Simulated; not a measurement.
# C3H11Ga: the cost of one run

Program: an electronic-structure code, Gaussian basis. Level of theory: PBE0-D4, def2-SVP first, then def2-TZVP. These are calculated values, not measurements.

152 further runs of the same task are left out: 152 set aside as unsound or not needed.

### 1 The starting structure

The guess: 15 atoms, charge 0, spin multiplicity 1.

Atoms are counted from 1 here; the program's logs count them from 0.

Bond lengths: Ga1–C2 2.187 Å, Ga1–C3 2.013 Å, Ga1–C4 2.013 Å, Ga1–H5 1.684 Å, Ga1–H6 1.947 Å, C2–H7 1.095 Å, C2–H8 1.104 Å, C2–H9 1.095 Å, C3–H10 1.096 Å, C3–H11 1.095 Å, C3–H12 1.095 Å, C4–H13 1.096 Å, C4–H14 1.094 Å, C4–H15 1.094 Å. Angles: C2–Ga1–C3 110.4°, C2–Ga1–C4 110.0°, C2–Ga1–H5 45.9°, C2–Ga1–H6 82.7°, C3–Ga1–C4 132.4°, C3–Ga1–H5 112.9°, C3–Ga1–H6 104.4°, C4–Ga1–H5 113.0°, C4–Ga1–H6 104.8°, H5–Ga1–H6 36.8°, Ga1–C2–H7 120.6°, Ga1–C2–H8 94.8°, Ga1–C2–H9 120.4°, H7–C2–H8 104.7°, H7–C2–H9 107.9°, H8–C2–H9 104.7°, Ga1–C3–H10 111.1°, Ga1–C3–H11 112.0° and more.

Geometry (Å):

```mol
C3H11Ga
  3D, bonds by distance, orders not assigned

 15 14  0  0  0  0  0  0  0  0999 V2000
    0.0405   -0.3164    0.1298 Ga  0  0
   -0.1404    1.8355   -0.2160 C   0  0
   -1.7796   -1.1755    0.1654 C   0  0
    1.8363   -0.9682   -0.5048 C   0  0
    0.1444    1.0432    1.1184 H   0  0
    0.3411    0.2568    1.9662 H   0  0
   -0.9989    2.3928    0.1730 H   0  0
   -0.3357    1.7390   -1.2979 H   0  0
    0.7402    2.4830   -0.1488 H   0  0
   -2.1865   -1.2805   -0.8470 H   0  0
   -1.7528   -2.1750    0.6108 H   0  0
   -2.4759   -0.5632    0.7472 H   0  0
    1.8919   -0.9624   -1.5989 H   0  0
    2.6304   -0.3190   -0.1239 H   0  0
    2.0450   -1.9898   -0.1735 H   0  0
  1  2  8  0
  1  3  8  0
  1  4  8  0
  1  5  8  0
  1  6  8  0
  2  7  8  0
  2  8  8  0
  2  9  8  0
  3 10  8  0
  3 11  8  0
  3 12  8  0
  4 13  8  0
  4 14  8  0
  4 15  8  0
M  END
```

Distances that are to change: Ga1–H6 1.95 Å, C2–H5 1.58 Å, Ga1–C2 2.19 Å, H5–H6 1.17 Å.

### 2 Constrained relaxation of the guess

File hold/in.yaml:

```yaml
crystal:
  periodic: [false, false, false]
  atoms:
    - {symbol: Ga, position_ang: [0.040500, -0.316400, 0.129800]}
    - {symbol: C, position_ang: [-0.140400, 1.835500, -0.216000]}
    - {symbol: C, position_ang: [-1.779600, -1.175500, 0.165400]}
    - {symbol: C, position_ang: [1.836300, -0.968200, -0.504800]}
    - {symbol: H, position_ang: [0.144400, 1.043200, 1.118400]}
    - {symbol: H, position_ang: [0.341100, 0.256800, 1.966200]}
    - {symbol: H, position_ang: [-0.998900, 2.392800, 0.173000]}
    - {symbol: H, position_ang: [-0.335700, 1.739000, -1.297900]}
    - {symbol: H, position_ang: [0.740200, 2.483000, -0.148800]}
    - {symbol: H, position_ang: [-2.186500, -1.280500, -0.847000]}
    - {symbol: H, position_ang: [-1.752800, -2.175000, 0.610800]}
    - {symbol: H, position_ang: [-2.475900, -0.563200, 0.747200]}
    - {symbol: H, position_ang: [1.891900, -0.962400, -1.598900]}
    - {symbol: H, position_ang: [2.630400, -0.319000, -0.123900]}
    - {symbol: H, position_ang: [2.045000, -1.989800, -0.173500]}
basis:
  gaussian: {orbitals: def2-SVP}
hamiltonian: {xc: pbe0, dispersion: d4}
relax: {f_tol: 0.04, max_steps: 150, escape_saddle: false, constraints: [{distance: [0, 5]}, {distance: [1, 4]}, {distance: [0, 1]}, {distance: [4, 5]}]}
```

The run is started by

```sh
$ dft run in.yaml --threads 8 --pin off --events-out ev --progress --plain --max-ram 19148MiB
```

**Question.** How long does this run take on 8 threads of Intel Xeon at 2.50GHz, shared host?

About 33 s.
